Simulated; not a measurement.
Debugging a ladder of basis sets of CH₂Se, SMILES C=[Se] (the DFT code, driven from Python).

Script `ch2se.py`:
```python
# -*- coding: utf-8 -*-
import logging
import sys

import dft as az

logging.basicConfig(stream=sys.stdout, format='%(levelname)s:%(name)s:%(message)s')
logger = logging.getLogger('ch2se')
logger.setLevel(logging.INFO)

FUNCTIONAL = 'pbe0'

system = (
    az.Crystal.molecule()
    .atom('C', [-0.1022, -0.1624, -0.0442])
    .atom('Se', [1.367, 0.4143, 0.6701])
    .atom('H', [-0.6904, -1.0736, -0.1103])
    .atom('H', [-0.5188, 0.7614, -0.5358])
)

setup = (
    system.calculation()
    .functional(FUNCTIONAL)
    .spin('collinear', total=3)
)

energies = {}
for basis in ['cc-pVDZ', 'cc-pVTZ']:
    summary = setup.basis(gaussian=basis).run().report
    size = summary['n_frozen'] + summary['n_occupied'][0] + summary['n_virtual'][0]
    energies[basis] = (summary['reference_energy_ev'] / 27.211386246, summary['free_energy_ev'] / 27.211386246)
    logger.info(f'{basis:14s} {size:4d} orbitals  reference {energies[basis][0]:14.6f} Ha  total {energies[basis][1]:14.6f} Ha')

last = energies['cc-pVTZ'][1]
for basis, (_, total) in energies.items():
    logger.info(f'{basis:14s} lies {27.211386 * (total - last):9.4f} eV above cc-pVTZ')
```

```console
$ python ch2se.py
Traceback (most recent call last):
  File "ch2se.py", line 29, in <module>
    summary = setup.basis(gaussian=basis).run().report
              ~~~~~~~~~~~~~~~~~~~~~~~~~~~~~~~^^
  ...
dft.GaussianBasisError: a molecule whose nuclei and cores have a total charge of 42 cannot have a net charge of 0 together with 3 unpaired electrons
```
(Library frames cut from the traceback.)

Find the fault and give the corrected script.

The fault: the count of unpaired electrons doesn't fit the count of electrons. The correction:

`ch2se.py`:
```python
# -*- coding: utf-8 -*-
import logging
import sys

import dft as az

logging.basicConfig(stream=sys.stdout, format='%(levelname)s:%(name)s:%(message)s')
logger = logging.getLogger('ch2se')
logger.setLevel(logging.INFO)

FUNCTIONAL = 'pbe0'

system = (
    az.Crystal.molecule()
    .atom('C', [-0.1022, -0.1624, -0.0442])
    .atom('Se', [1.367, 0.4143, 0.6701])
    .atom('H', [-0.6904, -1.0736, -0.1103])
    .atom('H', [-0.5188, 0.7614, -0.5358])
)

setup = system.calculation().functional(FUNCTIONAL)

energies = {}
for basis in ['cc-pVDZ', 'cc-pVTZ']:
    summary = setup.basis(gaussian=basis).run().report
    size = summary['n_frozen'] + summary['n_occupied'][0] + summary['n_virtual'][0]
    energies[basis] = (summary['reference_energy_ev'] / 27.211386246, summary['free_energy_ev'] / 27.211386246)
    logger.info(f'{basis:14s} {size:4d} orbitals  reference {energies[basis][0]:14.6f} Ha  total {energies[basis][1]:14.6f} Ha')

last = energies['cc-pVTZ'][1]
for basis, (_, total) in energies.items():
    logger.info(f'{basis:14s} lies {27.211386 * (total - last):9.4f} eV above cc-pVTZ')
```

With that change:

```console
$ python ch2se.py
INFO:ch2se:cc-pVDZ          51 orbitals  reference   -2440.441924 Ha  total   -2440.441924 Ha
INFO:ch2se:cc-pVTZ         101 orbitals  reference   -2440.526850 Ha  total   -2440.526850 Ha
INFO:ch2se:cc-pVDZ        lies    2.3110 eV above cc-pVTZ
INFO:ch2se:cc-pVTZ        lies    0.0000 eV above cc-pVTZ
```

What to keep in mind:
- The drop along the ladder measures the basis error, and is no property of the molecule.
- The geometry is a force-field or estimated start, not a minimum of this method, and the last set is no limit. Much of the fall in a total is atomic energy, which cancels in bond and reaction energies.
- Finished in 2.5 s on 1 thread of Intel(R) Xeon(R) Processor @ 2.30GHz, with other jobs on the host, peak memory 0.25 GiB.
